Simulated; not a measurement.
# SbF5: energies up the ladder, part 2 of 2

The task, for SbF5: energies up the ladder.

Gaussian bases.

## Step 5: Single point, PBE-D4/def2-TZVPPD

File input.yaml:

```yaml
crystal:
  periodic: [false, false, false]
  atoms:
    - { symbol: F, position_ang: [-1.23283606, 0.41799356, -1.30356436] }
    - { symbol: Sb, position_ang: [0.00167029, -0.00280966, 0.00824453] }
    - { symbol: F, position_ang: [1.80876151, 0.22686255, -0.31362427] }
    - { symbol: F, position_ang: [-0.5701813, -0.65354488, 1.64270377] }
    - { symbol: F, position_ang: [0.10555732, -1.73965836, -0.6470702] }
    - { symbol: F, position_ang: [-0.10259175, 1.73416679, 0.66315052] }
basis:
  gaussian: { orbitals: def2-TZVPPD.json }
hamiltonian:
  xc: pbe
  dispersion: d4
```

Started as:

```
> dft run input.yaml --threads 4 --pin off --max-ram 10240MiB --backend cpu --events-out ev --progress --plain --runs-dir out
```

The program printed:

```text
Warning: RAYON_NUM_THREADS=4 ignored (pool sized by the plan → 4); use --threads N
Engine: dft, aarch64-unknown-linux-gnu
Functional definition: PBE
  parameter kappa = 0.804
  parameter beta = 0.06672455060314922
  exchange = pbe_x(kappa = kappa, mu = beta*pi^2/3)
  correlation = pbe_c(beta = beta)
1398 factors; their error is unknown
mean field evaluation 1: about -20109.1608 eV, gradient 8.0e1 eV
mean field evaluation 2: about -20075.1806 eV, gradient 1.7e2 eV
mean field evaluation 4: about -20117.9055 eV, gradient 6.1e0 eV
mean field evaluation 8: about -20117.9750 eV, gradient 3.7e-1 eV
mean field evaluation 16: about -20117.9672 eV, gradient 1.7e-4 eV
mean field -20117.96719791 eV, -739.3216580753 hartree, gradient 5.6e-5 eV, S^2 0.000000; 0 other end points of the search recorded, 0 dependent functions left out
reference -20117.96727030 eV, -739.3216607356 hartree; 34, 34 occupied and 222, 222 virtual orbitals, 1398 factors
Total energy: -20118.09955582 eV, -739.3265221388 hartree
```

Wall time 4 s (4 threads of Arm Neoverse N1, shared host); peak memory 0.37 GiB.

## Step 6: Single point, r2SCAN-D4/def2-TZVPPD

input.yaml, as its differences from that of step 5:

```diff
@@ -12,3 +12,3 @@
 hamiltonian:
-  xc: pbe
+  xc: r2scan
   dispersion: d4
```

Started as:

```
> dft run input.yaml --threads 4 --pin off --max-ram 10240MiB --backend cpu --events-out ev --progress --plain --runs-dir out
```

The program printed:

```text
Warning: RAYON_NUM_THREADS=4 ignored (pool sized by the plan → 4); use --threads N
[... 1 set-up line as earlier in the session ...]
Functional definition: r2SCAN
  parameter k0 = 0.174
  parameter k1 = 0.065
  parameter a1 = 4.9479
  exchange = r2scan_x(k0 = k0, k1 = k1, a1 = a1)
  correlation = r2scan_c
1398 factors; their error is unknown
mean field evaluation 1: about -20119.7589 eV, gradient 7.7e1 eV
mean field evaluation 2: about -20096.6866 eV, gradient 1.5e2 eV
mean field evaluation 4: about -20127.9413 eV, gradient 3.4e0 eV
mean field evaluation 8: about -20127.9722 eV, gradient 4.1e-1 eV
mean field evaluation 16: about -20127.9643 eV, gradient 8.3e-5 eV
mean field -20127.96428464 eV, -739.6890442363 hartree, gradient 8.3e-5 eV, S^2 0.000000; 0 other end points of the search recorded, 0 dependent functions left out
reference -20127.96431250 eV, -739.6890452600 hartree; 34, 34 occupied and 222, 222 virtual orbitals, 1398 factors
Total energy: -20127.99457885 eV, -739.6901575280 hartree
```

It took 7.7 s on 4 threads of Arm Neoverse N1, shared host; peak memory 0.4 GiB.

## Step 7: Single point, B3LYP-D4/def2-TZVPPD

input.yaml, as its differences from that of step 6:

```diff
@@ -12,3 +12,3 @@
 hamiltonian:
-  xc: r2scan
+  xc: { name: B3LYP }
   dispersion: d4
```

Started as:

```
> dft run input.yaml --threads 4 --pin off --max-ram 10240MiB --backend cpu --events-out ev --progress --plain --runs-dir out
```

The program printed:

```text
Warning: RAYON_NUM_THREADS=4 ignored (pool sized by the plan → 4); use --threads N
[... 1 set-up line as earlier in the session ...]
Functional definition: B3LYP
  parameter a0 = 0.2
  parameter ax = 0.72
  parameter ac = 0.81
  exchange = (1 - a0 - ax)*slater_x + ax*b88_x + a0*exact_x
  correlation = (1 - ac)*vwn_rpa_c + ac*lyp_c
1468 factors; their error is unknown
mean field evaluation 1: about -20123.9556 eV, gradient 7.8e1 eV
mean field evaluation 2: about -20105.8457 eV, gradient 1.4e2 eV
mean field evaluation 4: about -20132.4458 eV, gradient 1.2e0 eV
mean field evaluation 8: about -20132.4589 eV, gradient 2.1e-2 eV
mean field evaluation 16: about -20132.5935 eV, gradient 2.9e-5 eV
mean field -20132.59346587 eV, -739.8591635087 hartree, gradient 2.9e-5 eV, S^2 0.000000; 0 other end points of the search recorded, 0 dependent functions left out
reference -20132.59378471 eV, -739.8591752258 hartree; 34, 34 occupied and 222, 222 virtual orbitals, 1468 factors
Total energy: -20132.80903033 eV, -739.8670853564 hartree
```

Wall time 6.6 s (4 threads of Arm Neoverse N1, shared host); peak memory 0.57 GiB.

## Step 8: Single point, wB97M-V/def2-TZVPPD

input.yaml, as its differences from that of step 7:

```diff
@@ -12,3 +12,2 @@
 hamiltonian:
-  xc: { name: B3LYP }
-  dispersion: d4
+  xc: { name: wB97M-V }
```

Started as:

```
> dft run input.yaml --threads 4 --pin off --max-ram 10240MiB --backend cpu --events-out ev --progress --plain --runs-dir out
```

The program printed, cut to the lines that bear on the results:

```text
Warning: RAYON_NUM_THREADS=4 ignored (pool sized by the plan → 4); use --threads N
[...]
Functional definition: wB97M-V
[...]
  gx(w, u) = 1 - cx + cx01*u + cx10*w
  gss(w, u) = css00 + css04*u^4 + css10*w + css20*w^2 + css43*w^4*u^3
  gos(w, u) = cos00 + cos10*w + (cos20 + cos21*u)*w^2 + (cos60 + cos61*u)*w^6
[...]
      + integral(e_c_pw_mod_opposite_spin*gos(b97_w_opposite, b97_u_opposite)) + vv10(b, c)
1448 factors; their error is unknown
368 factors; integrals over basis functions are off by at most 2.8e-5 eV
[...]
mean field -20126.58744391 eV, -739.6384462727 hartree, gradient 5.7e-5 eV, S^2 0.000000; 0 other end points of the search recorded, 0 dependent functions left out
reference -20126.58753042 eV, -739.6384494521 hartree; 34, 34 occupied and 222, 222 virtual orbitals, 1448 factors
Total energy: -20126.58753042 eV, -739.6384494521 hartree
```

Wall time 16 s (4 threads of Arm Neoverse N1, shared host); peak memory 0.77 GiB.

## Step 9: Single point, B2PLYP/def2-TZVPPD

input.yaml, as its differences from that of step 8:

```diff
@@ -12,2 +12,2 @@
 hamiltonian:
-  xc: { name: wB97M-V }
+  xc: { name: B2PLYP }
```

Started as:

```
> dft run input.yaml --threads 4 --pin off --max-ram 10240MiB --backend cpu --events-out ev --progress --plain --runs-dir out
```

The program printed, cut to the lines that bear on the results:

```text
Warning: RAYON_NUM_THREADS=4 ignored (pool sized by the plan → 4); use --threads N
[...]
Functional definition: B2PLYP
[...]
1793 factors; integrals over basis functions are off by at most 7.7e-4 eV
[...]
mean field -20103.91811341 eV, -738.8053637428 hartree, gradient 7.7e-6 eV, S^2 0.000000; 0 other end points of the search recorded, 0 dependent functions left out
9 core orbitals not correlated: weight in the atoms' cores, before any rotation towards them, 1.000 or more for the frozen orbitals, at most 0.000 for the correlated occupied ones
reference -20103.91831347 eV, -738.8053710947 hartree; 25, 25 occupied and 222, 222 virtual orbitals, 1793 factors
second order -52.55460494 eV of doubles, -0.00000000 eV of singles
Total energy: -20118.10805680 eV, -739.3268345440 hartree
```

Run time: 13 s. Hardware: 4 threads of Arm Neoverse N1, shared host; peak memory 0.85 GiB.

## Step 10: Single point, LDA/def2-TZVPPD

input.yaml, as its differences from that of step 9:

```diff
@@ -12,2 +12,2 @@
 hamiltonian:
-  xc: { name: B2PLYP }
+  xc: lda
```

Started as:

```
> dft run input.yaml --threads 4 --pin off --max-ram 10240MiB --backend cpu --events-out ev --progress --plain --runs-dir out
```

The program printed:

```text
Warning: RAYON_NUM_THREADS=4 ignored (pool sized by the plan → 4); use --threads N
[... 1 set-up line as earlier in the session ...]
Functional definition: SPW92
  exchange = slater_x
  correlation = pw_c
1398 factors; their error is unknown
mean field evaluation 1: about -20027.1216 eV, gradient 7.5e1 eV
mean field evaluation 2: about -19994.7144 eV, gradient 1.7e2 eV
mean field evaluation 4: about -20034.9267 eV, gradient 6.9e0 eV
mean field evaluation 8: about -20035.0134 eV, gradient 3.9e-1 eV
mean field evaluation 16: about -20035.0059 eV, gradient 1.6e-4 eV
mean field -20035.00585851 eV, -736.2728850854 hartree, gradient 4.5e-5 eV, S^2 0.000000; 0 other end points of the search recorded, 0 dependent functions left out
reference -20035.00592917 eV, -736.2728876823 hartree; 34, 34 occupied and 222, 222 virtual orbitals, 1398 factors
Total energy: -20035.00592917 eV, -736.2728876823 hartree
```

Run time: 2.5 s. Hardware: 4 threads of Arm Neoverse N1, shared host; peak memory 0.36 GiB.

## Step 11: Single point, PBE0-D4/def2-SVPD

input.yaml, as its differences from that of step 10:

```diff
@@ -10,4 +10,5 @@
 basis:
-  gaussian: { orbitals: def2-TZVPPD.json }
+  gaussian: { orbitals: def2-SVPD }
 hamiltonian:
-  xc: lda
+  xc: pbe0
+  dispersion: d4
```

Started as:

```
> dft run input.yaml --threads 4 --pin off --max-ram 10240MiB --backend cpu --events-out ev --progress --plain --runs-dir out
```

The program printed:

```text
Warning: RAYON_NUM_THREADS=4 ignored (pool sized by the plan → 4); use --threads N
[... 2 set-up lines as earlier in the session ...]
  parameter a = 0.25
[... 2 set-up lines as earlier in the session ...]
  exchange = (1 - a)*pbe_x(kappa = kappa, mu = beta*pi^2/3) + a*exact_x
[... 1 set-up line as earlier in the session ...]
1341 factors; their error is unknown
mean field evaluation 1: about -20092.8027 eV, gradient 6.9e1 eV
mean field evaluation 2: about -20081.9540 eV, gradient 1.1e2 eV
mean field evaluation 4: about -20100.4262 eV, gradient 5.4e-1 eV
mean field evaluation 8: about -20100.5988 eV, gradient 4.3e-2 eV
mean field -20100.59878573 eV, -738.6833807004 hartree, gradient 5.5e-5 eV, S^2 0.000000; 0 other end points of the search recorded, 0 dependent functions left out
reference -20100.59882156 eV, -738.6833820173 hartree; 34, 34 occupied and 113, 113 virtual orbitals, 1341 factors
Total energy: -20100.70933475 eV, -738.6874433021 hartree
```

Wall time 2.4 s (4 threads of Arm Neoverse N1, shared host); peak memory 0.31 GiB.

## Step 12: Single point, PBE-D4/def2-SVPD

input.yaml, as its differences from that of step 11:

```diff
@@ -12,3 +12,3 @@
 hamiltonian:
-  xc: pbe0
+  xc: pbe
   dispersion: d4
```

Started as:

```
> dft run input.yaml --threads 4 --pin off --max-ram 10240MiB --backend cpu --events-out ev --progress --plain --runs-dir out
```

The program printed, cut to the lines that bear on the results:

```text
Warning: RAYON_NUM_THREADS=4 ignored (pool sized by the plan → 4); use --threads N
[... 6 set-up lines as earlier in the session ...]
1289 factors; their error is unknown
mean field evaluation 1: about -20091.4687 eV, gradient 7.7e1 eV
mean field evaluation 2: about -20057.9246 eV, gradient 1.7e2 eV
mean field evaluation 4: about -20100.8068 eV, gradient 6.9e0 eV
mean field evaluation 8: about -20100.8849 eV, gradient 2.5e-2 eV
mean field evaluation 16: about -20100.8464 eV, gradient 6.0e-5 eV
mean field -20100.84640871 eV, -738.6924806769 hartree, gradient 6.0e-5 eV, S^2 0.000000; 0 other end points of the search recorded, 0 dependent functions left out
reference -20100.84645621 eV, -738.6924824225 hartree; 34, 34 occupied and 113, 113 virtual orbitals, 1289 factors
Total energy: -20100.97874173 eV, -738.6973438257 hartree
```

Wall time 1.9 s (4 threads of Arm Neoverse N1, shared host); peak memory 0.19 GiB.

## Step 13: Geometries side by side

```
              level  F1–Sb2 (Å)  Sb2–F3 (Å)  Sb2–F4 (Å)  rotational constants (MHz)  dipole (D)  highest frequency (cm⁻¹)  CPU time
PBE0-D4/def2-TZVPPD      1.8498      1.8498      1.8498      2591.2, 2208.6, 2207.8        0.00                       721   3.9 min
```

Constants are for the commonest isotopes at the equilibrium geometry; times are CPU times of the relaxations.

## Step 14: Total energies

```
                level  energy (eV)  CPU time
   PBE-D4/def2-TZVPPD  -20118.0996      15 s
r2SCAN-D4/def2-TZVPPD  -20127.9946      28 s
 B3LYP-D4/def2-TZVPPD  -20132.8090      24 s
  wB97M-V/def2-TZVPPD  -20126.5875      63 s
   B2PLYP/def2-TZVPPD  -20118.1081      47 s
      LDA/def2-TZVPPD  -20035.0059     8.4 s
    PBE0-D4/def2-SVPD  -20100.7093     8.4 s
     PBE-D4/def2-SVPD  -20100.9787     6.7 s
```

## Step 15: What came out

This closing draws on all 2 parts.

```
                          quantity           value
     F1–Sb2 at PBE0-D4/def2-TZVPPD         1.850 Å
     Sb2–F3 at PBE0-D4/def2-TZVPPD         1.850 Å
     Sb2–F4 at PBE0-D4/def2-TZVPPD         1.850 Å
frequencies at PBE0-D4/def2-TZVPPD  94 to 721 cm⁻¹
        energy at PBE-D4/def2-SVPD   -20100.979 eV
```

No mode is imaginary, so the geometry is a minimum. These totals serve in differences with atoms or fragments at the same level; alone they don't rank the methods. Heavy atoms carry effective core potentials in def2 sets, and spin-orbit coupling is left out.
